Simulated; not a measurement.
# B: candidate structures, part 3 of 4

Which of 2 starting structures gives the lowest energy for B? Each is relaxed alike.

DFT r2SCAN, scalar-relativistic, plane waves, PAW. The steps go on from the part before.

## 7. Rough relaxation on the coarse mesh (candidate B)

input.yaml reads:

```yaml
crystal:
  lattice:
    - [2.7091719657, 0.0, 0.0]
    - [-1.3545859829, 2.3462117456, 0.0]
    - [0.0, 0.0, 4.4701337435]
  atoms:
    - { symbol: B, position: [0.3333333333, 0.6666666667, 0.4375] }
    - { symbol: B, position: [0.6666666667, 0.3333333333, 0.9375] }
    - { symbol: B, position: [0.6666666667, 0.3333333333, 0.5625] }
    - { symbol: B, position: [0.3333333333, 0.6666666667, 0.0625] }
basis:
  ecutwfc: 500
kpoints:
  mp_grid: { grid: [9, 9, 4] }
hamiltonian:
  xc: r2scan
scf:
  occupations: { method: gaussian, width: 0.1 }
  lower_state_search: "off"
output:
  forces: true
  stress: true
  eigenvalues: true
relax:
  adjacent_minimum: "off"
  f_tol: 0.04
  max_steps: 70
  cell: { stress_tol: 0.4 }
```

The program printed:

```text
Warning: RAYON_NUM_THREADS=1 ignored (pool sized by the plan → 1); use --threads N
Engine: dft, x86_64-unknown-linux-gnu
Pseudopotentials: kind: paw
Pseudopotential: B, paw, valence charge 3, recommended cutoff 500 eV (meta_gga), B.paw
Functional definition: r2SCAN
  parameter k0 = 0.174
  parameter k1 = 0.065
  parameter a1 = 4.9479
  exchange = r2scan_x(k0 = k0, k1 = k1, a1 = a1)
  correlation = r2scan_c
Crystal: 4 atoms, lattice volume = 28.413 Å³
Basis set: ecut = 500 eV, 701 PW (Γ), exchange–correlation on 80×80×144 points (64 copies of the dense FFT grid, shifted against one another)
Bands: 10, of which v1, the nominal top of the filled ones, is band 6 counted from 1 (5 counted from 0)
Symmetry: 24 space group operations
Space group: P63/mmc (ITA 194), of the structure as read, at distance tolerance 3.1e-5 Å
k-points: 36 of 324
Non-local potential: B, projectors of the file, l = 0: 2, l = 1: 2, l = 2: 1
PAW form: soft (Blöchl's): semilocal exchange-correlation on the pseudo side does not see the compensation charge
PAW frozen core: B, regenerated for the run's functional (the file was generated under x = pbe(κ = 0.804, μ = 0.2195149727645171), c = pbe(β = 0.06672455060314922))
PAW one-centre angular grid: B, 302 points (default); XC on 160 Gauss nodes
Initial density: superposition of atomic densities (neutral atoms: chi_scale 0, normalization atom), corrected by the library's trained network
Initial wavefunctions: pseudopotential atomic-orbital guess
Functional: x = r2scan, c = r2scan; τ floored in thin density (d = 2e-4 eV/Å³)
SCF iter   1: F=-621.327878 eV  HF=-621.247482 eV  |F-HF|=8.04e-2  |Δ(HF+E_count)|=         —  Δρ=4.54e-3  dr2=2.51e-3  dr2_τ=4.44e-1  ethr=1.77e-3  ⟨swp⟩=6.0  Hψ=2398  notcnv=0
preconditioner: auto → none  [metal: Δε(μ)=0.046 eV  Ē_g=11.446 eV  σ=0.100 eV  W_gap=0.25  n_scr=2 (ndim 8)  ℏωp=24.1 eV  f_vac=0.000  D(μ)=2.72/eV (n_scr^D=34)  sad-step TF]
SCF iter   2: F=-621.333285 eV  HF=-621.332806 eV  |F-HF|=4.79e-4  |Δ(HF+E_count)|=   8.53e-2  Δρ=3.78e-3  dr2=1.62e-3  dr2_τ=2.19e-5  ethr=2.09e-5  ⟨swp⟩=2.0  Hψ=993  notcnv=0  defer=15
SCF iter   3: F=-621.333393 eV  HF=-621.333238 eV  |F-HF|=1.55e-4  |Δ(HF+E_count)|=   4.32e-4  Δρ=9.91e-4  dr2=1.05e-4  dr2_τ=2.04e-5  ethr=1.35e-5  ⟨swp⟩=2.1  Hψ=521  notcnv=0  defer=15
SCF iter   4: F=-621.333407 eV  HF=-621.333394 eV  |F-HF|=1.37e-5  |Δ(HF+E_count)|=   1.56e-4  Δρ=3.05e-4  dr2=9.81e-6  dr2_τ=5.95e-7  ethr=8.73e-7  ⟨swp⟩=2.5  Hψ=547  notcnv=0  defer=15
SCF iter   5: F=-621.333409 eV  HF=-621.333409 eV  |F-HF|=1.12e-7  |Δ(HF+E_count)|=   1.49e-5  Δρ=3.72e-5  dr2=1.76e-7  dr2_τ=1.27e-8  ethr=8.17e-8  ⟨swp⟩=2.2  Hψ=551  notcnv=0  defer=15
SCF iter   6: F=-621.333409 eV  HF=-621.333409 eV  |F-HF|=1.42e-8  |Δ(HF+E_count)|=   1.27e-7  Δρ=1.06e-5  dr2=1.36e-8  dr2_τ=5.33e-10  ethr=8.33e-10  ⟨swp⟩=6.0  Hψ=1810  notcnv=0
SCF 1 converged in 6 iterations: F = -621.333409 eV  dr2 = 1.36e-8
relax step   1: F+E_penalty+E_count = -621.33340877 eV  Δ(F+E_penalty+E_count) = +0.000e0 eV  max|allowed force component| = 2.198e-1 eV/Å  Δτ_max = 0.0000 Å  P = +40.912 GPa  Ω = 28.413 Å³  (6 SCF iters, dr2 threshold 1.00e-7 eV, accepted)
Crystal: 4 atoms, lattice volume = 31.201 Å³
Basis set: ecut = 500 eV, 773 PW (Γ), exchange–correlation on 80×80×144 points (64 copies of the dense FFT grid, shifted against one another)
Initial density: handed on by an earlier stage of this run
Initial wavefunctions: those handed on with the density
iter 1 solved again at ethr=3.26e-4 eV; its pass at ethr=3.10e-3 eV (dr2=3.92e-2 eV) is discarded
SCF iter   1: F=-621.927440 eV  HF=-621.878418 eV  |F-HF|=4.90e-2  |Δ(HF+E_count)|=         —  Δρ=1.16e-2  dr2=3.86e-2  dr2_τ=2.85e-2  ethr=3.26e-4  ⟨swp⟩=1.0  Hψ=2971  notcnv=0
preconditioner: auto → none  [insulator: Δε(μ)=0.132 eV  Ē_g=10.808 eV  σ=0.100 eV  W_gap=0.63  n_scr=2 (ndim 8)  ℏωp=23.0 eV  f_vac=0.000  D(μ)=2.01/eV (n_scr^D=22)  ε∞_Penn≈5.5]
SCF iter   2: F=-621.930596 eV  HF=-621.931163 eV  |F-HF|=5.67e-4  |Δ(HF+E_count)|=   5.27e-2  Δρ=5.84e-3  dr2=9.24e-3  dr2_τ=1.07e-4  ethr=3.22e-4  ⟨swp⟩=3.1  Hψ=712  notcnv=0
SCF iter   3: F=-621.931250 eV  HF=-621.931276 eV  |F-HF|=2.63e-5  |Δ(HF+E_count)|=   1.13e-4  Δρ=6.74e-4  dr2=1.20e-4  dr2_τ=2.83e-6  ethr=7.70e-5  ⟨swp⟩=2.4  Hψ=587  notcnv=0
SCF iter   4: F=-621.931258 eV  HF=-621.931256 eV  |F-HF|=2.57e-6  |Δ(HF+E_count)|=   2.00e-5  Δρ=1.81e-4  dr2=4.06e-6  dr2_τ=6.80e-8  ethr=1.00e-6  ⟨swp⟩=2.0  Hψ=567  notcnv=0
SCF iter   5: F=-621.931259 eV  HF=-621.931259 eV  |F-HF|=1.14e-8  |Δ(HF+E_count)|=   2.94e-6  Δρ=2.42e-5  dr2=1.47e-7  dr2_τ=5.18e-9  ethr=3.33e-9  ⟨swp⟩=6.9  Hψ=2091  notcnv=0
SCF 2 converged in 5 iterations: F = -621.931259 eV  dr2 = 1.47e-7
relax step   2: F+E_penalty+E_count = -621.93125884 eV  Δ(F+E_penalty+E_count) = -5.979e-1 eV  max|allowed force component| = 8.599e-1 eV/Å  Δτ_max = 0.0183 Å  P = +14.610 GPa  Ω = 31.201 Å³  energy of the carried Pulay correction = -2.937e-4 eV  (5 SCF iters, dr2 threshold 4.00e-7 eV, accepted)
Crystal: 4 atoms, lattice volume = 33.190 Å³
Basis set: ecut = 500 eV, 867 PW (Γ), exchange–correlation on 80×80×144 points (64 copies of the dense FFT grid, shifted against one another)
iter 1 solved again at ethr=1.77e-4 eV; its pass at ethr=3.10e-3 eV (dr2=2.12e-2 eV) is discarded
SCF iter   1: F=-622.352367 eV  HF=-622.324845 eV  |F-HF|=2.75e-2  |Δ(HF+E_count)|=         —  Δρ=9.26e-3  dr2=2.11e-2  dr2_τ=2.01e-2  ethr=1.77e-4  ⟨swp⟩=1.0  Hψ=3029  notcnv=0
preconditioner: auto → none  [insulator: Δε(μ)=0.114 eV  Ē_g=10.473 eV  σ=0.100 eV  W_gap=0.52  n_scr=2 (ndim 8)  ℏωp=22.3 eV  f_vac=0.000  D(μ)=1.63/eV (n_scr^D=22)  ε∞_Penn≈5.5]
SCF iter   2: F=-622.354886 eV  HF=-622.353942 eV  |F-HF|=9.44e-4  |Δ(HF+E_count)|=   2.91e-2  Δρ=4.52e-3  dr2=4.60e-3  dr2_τ=5.35e-5  ethr=1.76e-4  ⟨swp⟩=3.0  Hψ=710  notcnv=0
SCF iter   3: F=-622.355276 eV  HF=-622.355264 eV  |F-HF|=1.18e-5  |Δ(HF+E_count)|=   1.32e-3  Δρ=6.38e-4  dr2=7.46e-5  dr2_τ=3.00e-6  ethr=3.83e-5  ⟨swp⟩=2.4  Hψ=564  notcnv=0
SCF iter   4: F=-622.355283 eV  HF=-622.355279 eV  |F-HF|=3.45e-6  |Δ(HF+E_count)|=   1.54e-5  Δρ=2.16e-4  dr2=7.76e-6  dr2_τ=1.02e-7  ethr=6.21e-7  ⟨swp⟩=2.0  Hψ=486  notcnv=0
SCF iter   5: F=-622.355283 eV  HF=-622.355283 eV  |F-HF|=1.71e-9  |Δ(HF+E_count)|=   4.13e-6  Δρ=1.74e-5  dr2=1.05e-7  dr2_τ=2.37e-9  ethr=3.33e-9  ⟨swp⟩=4.1  Hψ=2067  notcnv=0
SCF 3 converged in 5 iterations: F = -622.355283 eV  dr2 = 1.05e-7
relax step   3: F+E_penalty+E_count = -622.35528350 eV  Δ(F+E_penalty+E_count) = -4.240e-1 eV  max|allowed force component| = 1.036e0 eV/Å  Δτ_max = 0.0463 Å  P = -1.028 GPa  Ω = 33.190 Å³  energy of the carried Pulay correction = -4.871e-4 eV  (5 SCF iters, dr2 threshold 4.00e-7 eV, accepted)
Crystal: 4 atoms, lattice volume = 34.160 Å³
Basis set: ecut = 500 eV, 891 PW (Γ), exchange–correlation on 80×80×144 points (64 copies of the dense FFT grid, shifted against one another)
iter 1 solved again at ethr=1.35e-4 eV; its pass at ethr=3.10e-3 eV (dr2=1.61e-2 eV) is discarded
SCF iter   1: F=-622.583624 eV  HF=-622.567197 eV  |F-HF|=1.64e-2  |Δ(HF+E_count)|=         —  Δρ=8.32e-3  dr2=1.63e-2  dr2_τ=2.09e-2  ethr=1.35e-4  ⟨swp⟩=1.0  Hψ=3164  notcnv=0
preconditioner: auto → none  [insulator: Δε(μ)=0.135 eV  Ē_g=10.255 eV  σ=0.100 eV  W_gap=0.55  n_scr=2 (ndim 8)  ℏωp=22.0 eV  f_vac=0.000  D(μ)=0.97/eV (n_scr^D=2)  ε∞_Penn≈5.6]
SCF iter   2: F=-622.586144 eV  HF=-622.584514 eV  |F-HF|=1.63e-3  |Δ(HF+E_count)|=   1.73e-2  Δρ=3.85e-3  dr2=2.77e-3  dr2_τ=3.97e-5  ethr=1.35e-4  ⟨swp⟩=2.9  Hψ=639  notcnv=0
SCF iter   3: F=-622.586461 eV  HF=-622.586378 eV  |F-HF|=8.34e-5  |Δ(HF+E_count)|=   1.86e-3  Δρ=6.86e-4  dr2=6.73e-5  dr2_τ=2.62e-6  ethr=2.31e-5  ⟨swp⟩=2.5  Hψ=581  notcnv=0
SCF iter   4: F=-622.586471 eV  HF=-622.586469 eV  |F-HF|=2.41e-6  |Δ(HF+E_count)|=   9.11e-5  Δρ=1.12e-4  dr2=1.94e-6  dr2_τ=3.21e-8  ethr=5.61e-7  ⟨swp⟩=2.1  Hψ=540  notcnv=0
SCF iter   5: F=-622.586472 eV  HF=-622.586472 eV  |F-HF|=1.08e-8  |Δ(HF+E_count)|=   2.76e-6  Δρ=6.16e-6  dr2=5.13e-9  dr2_τ=1.85e-10  ethr=3.33e-9  ⟨swp⟩=6.7  Hψ=1931  notcnv=0
SCF 4 converged in 5 iterations: F = -622.586472 eV  dr2 = 5.13e-9
relax step   4: F+E_penalty+E_count = -622.58647162 eV  Δ(F+E_penalty+E_count) = -2.312e-1 eV  max|allowed force component| = 9.149e-1 eV/Å  Δτ_max = 0.0708 Å  P = -13.383 GPa  Ω = 34.160 Å³  energy of the carried Pulay correction = -5.770e-4 eV  (5 SCF iters, dr2 threshold 4.00e-7 eV, accepted)
Crystal: 4 atoms, lattice volume = 32.460 Å³
Basis set: ecut = 500 eV, 855 PW (Γ), exchange–correlation on 80×80×144 points (64 copies of the dense FFT grid, shifted against one another)
iter 1 solved again at ethr=2.11e-4 eV; its pass at ethr=3.10e-3 eV (dr2=2.53e-2 eV) is discarded
SCF iter   1: F=-622.832778 eV  HF=-622.830049 eV  |F-HF|=2.73e-3  |Δ(HF+E_count)|=         —  Δρ=9.05e-3  dr2=2.64e-2  dr2_τ=2.40e-2  ethr=2.11e-4  ⟨swp⟩=1.0  Hψ=3151  notcnv=0
preconditioner: auto → none  [insulator: Δε(μ)=0.144 eV  Ē_g=10.609 eV  σ=0.100 eV  W_gap=0.63  n_scr=2 (ndim 8)  ℏωp=22.6 eV  f_vac=0.000  D(μ)=0.56/eV (n_scr^D=2)  ε∞_Penn≈5.5]
SCF iter   2: F=-622.835927 eV  HF=-622.836501 eV  |F-HF|=5.74e-4  |Δ(HF+E_count)|=   6.45e-3  Δρ=3.47e-3  dr2=3.62e-3  dr2_τ=2.62e-5  ethr=2.11e-4  ⟨swp⟩=2.7  Hψ=576  notcnv=0
SCF iter   3: F=-622.836269 eV  HF=-622.836242 eV  |F-HF|=2.75e-5  |Δ(HF+E_count)|=   2.59e-4  Δρ=3.91e-4  dr2=2.02e-5  dr2_τ=1.45e-6  ethr=3.02e-5  ⟨swp⟩=2.1  Hψ=571  notcnv=0
SCF iter   4: F=-622.836272 eV  HF=-622.836270 eV  |F-HF|=1.47e-6  |Δ(HF+E_count)|=   2.87e-5  Δρ=8.20e-5  dr2=7.83e-7  dr2_τ=3.74e-8  ethr=1.69e-7  ⟨swp⟩=2.6  Hψ=601  notcnv=0
SCF iter   5: F=-622.836272 eV  HF=-622.836272 eV  |F-HF|=7.52e-10  |Δ(HF+E_count)|=   1.63e-6  Δρ=3.11e-6  dr2=1.79e-9  dr2_τ=7.86e-11  ethr=3.33e-9  ⟨swp⟩=5.9  Hψ=1992  notcnv=0
SCF 5 converged in 5 iterations: F = -622.836272 eV  dr2 = 1.79e-9
relax step   5: F+E_penalty+E_count = -622.83627208 eV  Δ(F+E_penalty+E_count) = -2.498e-1 eV  max|allowed force component| = 6.653e-1 eV/Å  Δτ_max = 0.0726 Å  P = -11.798 GPa  Ω = 32.460 Å³  energy of the carried Pulay correction = -4.175e-4 eV  (5 SCF iters, dr2 threshold 4.00e-7 eV, accepted)
Crystal: 4 atoms, lattice volume = 29.231 Å³
Basis set: ecut = 500 eV, 745 PW (Γ), exchange–correlation on 80×80×144 points (64 copies of the dense FFT grid, shifted against one another)
iter 1 solved again at ethr=1.20e-3 eV; its pass at ethr=3.10e-3 eV (dr2=1.44e-1 eV) is discarded
SCF iter   1: F=-622.902486 eV  HF=-622.933039 eV  |F-HF|=3.06e-2  |Δ(HF+E_count)|=         —  Δρ=2.20e-2  dr2=1.45e-1  dr2_τ=7.11e-2  ethr=1.20e-3  ⟨swp⟩=1.0  Hψ=3137  notcnv=0
preconditioner: auto → none  [metal: Δε(μ)=0.089 eV  Ē_g=11.378 eV  σ=0.100 eV  W_gap=0.42  n_scr=2 (ndim 8)  ℏωp=23.8 eV  f_vac=0.000  D(μ)=0.86/eV (n_scr^D=2)]
SCF iter   2: F=-622.919005 eV  HF=-622.924676 eV  |F-HF|=5.67e-3  |Δ(HF+E_count)|=   8.36e-3  Δρ=7.73e-3  dr2=1.79e-2  dr2_τ=1.05e-4  ethr=1.20e-3  ⟨swp⟩=2.5  Hψ=564  notcnv=0
SCF iter   3: F=-622.920690 eV  HF=-622.920646 eV  |F-HF|=4.49e-5  |Δ(HF+E_count)|=   4.03e-3  Δρ=6.28e-4  dr2=5.98e-5  dr2_τ=5.68e-6  ethr=1.49e-4  ⟨swp⟩=2.2  Hψ=553  notcnv=0
SCF iter   4: F=-622.920694 eV  HF=-622.920691 eV  |F-HF|=3.18e-6  |Δ(HF+E_count)|=   4.56e-5  Δρ=1.25e-4  dr2=1.46e-6  dr2_τ=1.23e-7  ethr=4.98e-7  ⟨swp⟩=2.5  Hψ=574  notcnv=0
SCF iter   5: F=-622.920695 eV  HF=-622.920695 eV  |F-HF|=8.03e-8  |Δ(HF+E_count)|=   3.45e-6  Δρ=2.10e-5  dr2=4.10e-8  dr2_τ=2.29e-9  ethr=3.33e-9  ⟨swp⟩=7.1  Hψ=2177  notcnv=0
SCF 6 converged in 5 iterations: F = -622.920695 eV  dr2 = 4.10e-8
relax step   6: F+E_penalty+E_count = -622.92069471 eV  Δ(F+E_penalty+E_count) = -8.442e-2 eV  max|allowed force component| = 4.159e-1 eV/Å  Δτ_max = 0.1005 Å  P = +4.958 GPa  Ω = 29.231 Å³  energy of the carried Pulay correction = -8.909e-5 eV  (5 SCF iters, dr2 threshold 4.00e-7 eV, accepted)
Crystal: 4 atoms, lattice volume = 30.379 Å³
Basis set: ecut = 500 eV, 747 PW (Γ), exchange–correlation on 80×80×144 points (64 copies of the dense FFT grid, shifted against one another)
iter 1 solved again at ethr=6.22e-4 eV; its pass at ethr=3.10e-3 eV (dr2=7.47e-2 eV) is discarded
SCF iter   1: F=-622.998359 eV  HF=-623.010102 eV  |F-HF|=1.17e-2  |Δ(HF+E_count)|=         —  Δρ=1.76e-2  dr2=7.25e-2  dr2_τ=8.79e-3  ethr=6.22e-4  ⟨swp⟩=1.0  Hψ=3013  notcnv=0
preconditioner: auto → none  [metal: Δε(μ)=0.027 eV  Ē_g=11.126 eV  σ=0.100 eV  W_gap=0.15  n_scr=2 (ndim 8)  ℏωp=23.3 eV  f_vac=0.000  D(μ)=1.49/eV (n_scr^D=20)]
SCF iter   2: F=-623.002552 eV  HF=-623.005056 eV  |F-HF|=2.50e-3  |Δ(HF+E_count)|=   5.05e-3  Δρ=7.36e-3  dr2=1.19e-2  dr2_τ=5.80e-5  ethr=6.04e-4  ⟨swp⟩=1.2  Hψ=369  notcnv=0
SCF iter   3: F=-623.003028 eV  HF=-623.003005 eV  |F-HF|=2.30e-5  |Δ(HF+E_count)|=   2.05e-3  Δρ=3.94e-4  dr2=1.43e-5  dr2_τ=8.33e-7  ethr=9.93e-5  ⟨swp⟩=1.0  Hψ=362  notcnv=0
SCF iter   4: F=-623.003021 eV  HF=-623.003020 eV  |F-HF|=1.69e-6  |Δ(HF+E_count)|=   1.41e-5  Δρ=9.28e-5  dr2=7.39e-7  dr2_τ=2.41e-8  ethr=3.33e-9  ⟨swp⟩=7.2  Hψ=2239  notcnv=0
SCF iter   5: F=-623.003022 eV  HF=-623.003022 eV  |F-HF|=6.14e-9  |Δ(HF+E_count)|=   1.91e-6  Δρ=1.09e-5  dr2=2.43e-8  dr2_τ=1.78e-9  ethr=3.33e-9  ⟨swp⟩=5.1  Hψ=1757  notcnv=0
SCF 7 converged in 5 iterations: F = -623.003022 eV  dr2 = 2.43e-8
relax step   7: F+E_penalty+E_count = -623.00302151 eV  Δ(F+E_penalty+E_count) = -8.233e-2 eV  max|allowed force component| = 6.548e-2 eV/Å  Δτ_max = 0.0222 Å  P = +0.801 GPa  Ω = 30.379 Å³  energy of the carried Pulay correction = -2.099e-4 eV  (5 SCF iters, dr2 threshold 4.00e-7 eV, accepted)
Crystal: 4 atoms, lattice volume = 30.284 Å³
iter 1 solved again at ethr=4.76e-5 eV; its pass at ethr=3.10e-3 eV (dr2=5.71e-3 eV) is discarded
SCF iter   1: F=-623.017683 eV  HF=-623.018723 eV  |F-HF|=1.04e-3  |Δ(HF+E_count)|=         —  Δρ=5.22e-3  dr2=5.75e-3  dr2_τ=4.24e-4  ethr=4.76e-5  ⟨swp⟩=1.2  Hψ=2799  notcnv=0
preconditioner: auto → none  [insulator: Δε(μ)=0.303 eV  Ē_g=11.150 eV  σ=0.100 eV  W_gap=0.60  n_scr=2 (ndim 8)  ℏωp=23.4 eV  f_vac=0.000  D(μ)=0.95/eV (n_scr^D=2)  ε∞_Penn≈5.4]
SCF iter   2: F=-623.017909 eV  HF=-623.018122 eV  |F-HF|=2.13e-4  |Δ(HF+E_count)|=   6.01e-4  Δρ=2.36e-3  dr2=1.10e-3  dr2_τ=6.45e-6  ethr=4.76e-5  ⟨swp⟩=1.0  Hψ=360  notcnv=0
SCF iter   3: F=-623.017942 eV  HF=-623.017940 eV  |F-HF|=1.32e-6  |Δ(HF+E_count)|=   1.81e-4  Δρ=9.12e-5  dr2=7.07e-7  dr2_τ=6.16e-8  ethr=9.15e-6  ⟨swp⟩=1.0  Hψ=360  notcnv=0
SCF iter   4: F=-623.017941 eV  HF=-623.017941 eV  |F-HF|=1.39e-7  |Δ(HF+E_count)|=   7.26e-7  Δρ=2.81e-5  dr2=5.89e-8  dr2_τ=2.51e-9  ethr=3.33e-9  ⟨swp⟩=6.1  Hψ=1974  notcnv=0
SCF 8 converged in 4 iterations: F = -623.017941 eV  dr2 = 5.89e-8
relax step   8: F+E_penalty+E_count = -623.01794131 eV  Δ(F+E_penalty+E_count) = -1.492e-2 eV  max|allowed force component| = 7.128e-4 eV/Å  Δτ_max = 0.0070 Å  P = -0.140 GPa  Ω = 30.284 Å³  energy of the carried Pulay correction = -2.001e-4 eV  (4 SCF iters, dr2 threshold 4.00e-7 eV, accepted)
Basis set: ecut = 500 eV, 747 PW (Γ), exchange–correlation on 96×96×120 points (64 copies of the dense FFT grid, shifted against one another)
Initial wavefunctions: pseudopotential atomic-orbital guess (no wavefunctions were taken with the density)
iter 1 solved again at ethr=4.59e-8 eV; its pass at ethr=3.10e-3 eV (dr2=5.50e-6 eV) is discarded
SCF iter   1: F=-623.020972 eV  HF=-623.020940 eV  |F-HF|=3.19e-5  |Δ(HF+E_count)|=         —  Δρ=2.84e-4  dr2=2.44e-6  dr2_τ=1.26e-5  ethr=4.59e-8  ⟨swp⟩=3.3  Hψ=3317  notcnv=0
preconditioner: auto → none  [insulator: Δε(μ)=0.298 eV  Ē_g=11.150 eV  σ=0.100 eV  W_gap=0.61  n_scr=2 (ndim 8)  ℏωp=23.4 eV  f_vac=0.000  D(μ)=0.97/eV (n_scr^D=2)  ε∞_Penn≈5.4]
SCF iter   2: F=-623.020973 eV  HF=-623.020966 eV  |F-HF|=7.33e-6  |Δ(HF+E_count)|=   2.57e-5  Δρ=1.49e-4  dr2=6.56e-7  dr2_τ=3.65e-7  ethr=2.04e-8  ⟨swp⟩=2.2  Hψ=563  notcnv=0
SCF iter   3: F=-623.020974 eV  HF=-623.020974 eV  |F-HF|=8.89e-9  |Δ(HF+E_count)|=   7.75e-6  Δρ=7.91e-6  dr2=1.11e-8  dr2_τ=8.07e-10  ethr=5.47e-9  ⟨swp⟩=2.0  Hψ=573  notcnv=0
SCF iter   4: F=-623.020974 eV  HF=-623.020974 eV  |F-HF|=1.17e-10  |Δ(HF+E_count)|=   8.47e-9  Δρ=1.19e-6  dr2=3.48e-10  dr2_τ=4.58e-11  ethr=2.13e-11  ⟨swp⟩=5.1  Hψ=1489  notcnv=0
SCF 9 converged in 4 iterations: F = -623.020974 eV  dr2 = 3.48e-10
relax step   9: F+E_penalty+E_count = -623.02097388 eV  Δ(F+E_penalty+E_count) = -3.033e-3 eV  max|allowed force component| = 7.549e-4 eV/Å  Δτ_max = 0.0000 Å  P = +0.021 GPa  Ω = 30.284 Å³  stress off target by 2.02e-1 GPa  SCF on the basis re-selected at this cell (its energy is not comparable with the rows above)  (4 SCF iters)
basis re-selected at this cell: Δ(F+E_penalty+E_count) = -3.033e-3 eV, ΔP = +0.160 GPa vs the last step (what re-selecting the basis moved, of the pressure what is left beyond the Pulay correction that the steps carried, after the strain that the cell walked since its last selection, with what the two solves' SCF thresholds leave and, on support functions, any second-order correction that the steps lacked; it is no measure of the basis error at this ecutwfc). The dense FFT grid was sized anew with the basis: this SCF ran on 24×24×30 points, the steps before it on 20×20×36, so part of this shift can come from that change (see relax.cell in the input reference). This SCF's stress stands 2.02e-1 GPa from its target on what of the cell is left free (relax.cell.stress_tol is 4.00e-1 GPa) and its largest allowed force component is 7.55e-4 eV/Å (relax.f_tol is 4.00e-2 eV/Å): within both
SCF converged after 4 iterations
Free energy (F): -623.020974 eV
Harris-Foulkes:  -623.020974 eV  (|F-HF|=1.17e-10)
Internal energy: -623.016130 eV  (E = F + TS)
E sigma→0 (E₀):  -623.018552 eV
Entropy (-TS):   -0.004844 eV (-1.211 meV/atom)
Fermi energy:    8.483091 eV
--- Per-component energies (eV) ---
  E_band       = 28.015261
  E_kinetic    = 187.312925
  E_local      = -74.683019  (includes V_loc(G=0)·N_el)
  E_nonlocal   = 48.262547
  E_hartree    = 16.089436
  E_xc         = -123.078985
  E_vxc        = -161.885951  (∫ρ·V_xc dr)
  E_paw        = -320.077956  (= ΣΔE_a)
  E_vpaw       = -11.096731  (= ΣTr[D̂ρ^β])
  E_aug_tail   = -0.000005  (compensation charges beyond the density's cutoff)
  E_vtau       = 7.926736  (kinetic-family band-sum trace: ∫τ·v_τ [+ j·A + Jᵃ·Aᵃ] dr)
  E_ewald      = -356.767305
  E_core_change = -0.073768  (= ΣΔE_core)
  E_smearing   = -0.004844  (= −TS)
  E_closure    = -0.000000  (closes the sum)
  Σ components = -623.020974   (vs F -623.020974, Δ=0.00e0)
--- Forces (eV/Å), atoms counted from 1 ---
  atom   1  B     -0.00000000    -0.00000000     0.00075489
  atom   2  B     -0.00000000     0.00000000     0.00075489
  atom   3  B      0.00000000     0.00000000    -0.00075489
  atom   4  B      0.00000000    -0.00000000    -0.00075489
  max |Σ_I F_I| component: 1.11e-16 eV/Å
--- Stress (GPa, compression-positive) ---
        0.131691       0.000000       0.000000
        0.000000       0.131691      -0.000000
        0.000000      -0.000000      -0.201760
  P = ⅓ Tr σ = 0.0205 GPa (0.205 kbar)
--- Band table (eV; the first three rows and the last of 36) ---
  k-point 0: bands = ["-7.0987", "0.4593", "2.4327", "6.8727", "6.8727", "11.9362", "11.9362", "13.8078", "14.5208", "14.5208"]
  k-point 1: bands = ["-6.5680", "-2.3744", "6.2719", "7.3934", "7.3934", "10.8281", "10.8281", "13.9397", "14.5496", "15.0844"]
  k-point 2: bands = ["-4.9817", "-4.9817", "8.8599", "8.8599", "8.8599", "8.8599", "11.8239", "11.8239", "14.2507", "14.2507"]
  k-point 35: bands = ["0.1851", "0.1851", "0.1854", "0.1854", "3.1489", "3.1489", "14.8720", "14.8720", "14.8749", "14.8749"]
--- Relaxed structure (8 steps of the walk, 8 accepted, 1 SCFs on fresh bases) ---
  F+E_penalty+E_count = -623.02097388 eV   max|allowed force component| = 7.549e-4 eV/Å   (the final SCF, on the basis selected at the relaxed cell)
  cell:  # Å, volume = 30.2837 Å³
    - [3.006089840328731, 3.203128496694603e-11, 0.0]
    - [-1.5030449201921054, 2.603350167766972, 0.0]
    - [0.0, 0.0, 3.869679645147631]
  atoms:
    - { symbol: B, position: [0.33333333333333337, 0.6666666666666667, 0.49998369843314544] }
    - { symbol: B, position: [0.6666666666666666, 0.3333333333333333, 0.9999836984331454] }
    - { symbol: B, position: [0.6666666666666666, 0.3333333333333333, 0.5000163015668548] }
    - { symbol: B, position: [0.33333333333333337, 0.6666666666666667, 1.6301566854613523e-5] }
```

It took 9.9 s on 1 thread of an x86-64 CPU, shared host; peak memory 0.53 GiB.

The steps of the relaxation:

```csv
step,E - E(step 1) (eV/cell),largest force component (eV/Å),pressure (GPa),volume (Å³)
1,0.0000,0.2198,40.91,28.41
2,-0.5979,0.8599,14.61,31.20
3,-1.0219,1.0356,-1.03,33.19
4,-1.2531,0.9149,-13.38,34.16
5,-1.5029,0.6653,-11.80,32.46
6,-1.5873,0.4159,4.96,29.23
7,-1.6696,0.0655,0.80,30.38
8,-1.6845,0.0007,-0.14,30.28
9,-1.6876,0.0008,0.02,30.28
```

Step 1 is the start. Step 9 repeats the geometry before it on a plane-wave basis chosen anew for that cell, so its energy need not be comparable with the rows above.

|  | before | after | change |
| --- | --- | --- | --- |
| a (Å) | 2.709 | 3.006 | +11.0 % |
| b (Å) | 2.709 | 3.006 | +11.0 % |
| c (Å) | 4.470 | 3.870 | -13.4 % |
| volume (Å³/atom) | 7.10 | 7.57 | +6.6 % |
| shortest distance (Å) | 1.661 | 1.736 | +4.5 % |
| space group (0.01 Å) | P6_3/mmc | P6/mmm | changed |

(Part 3 of 4 ends here.)
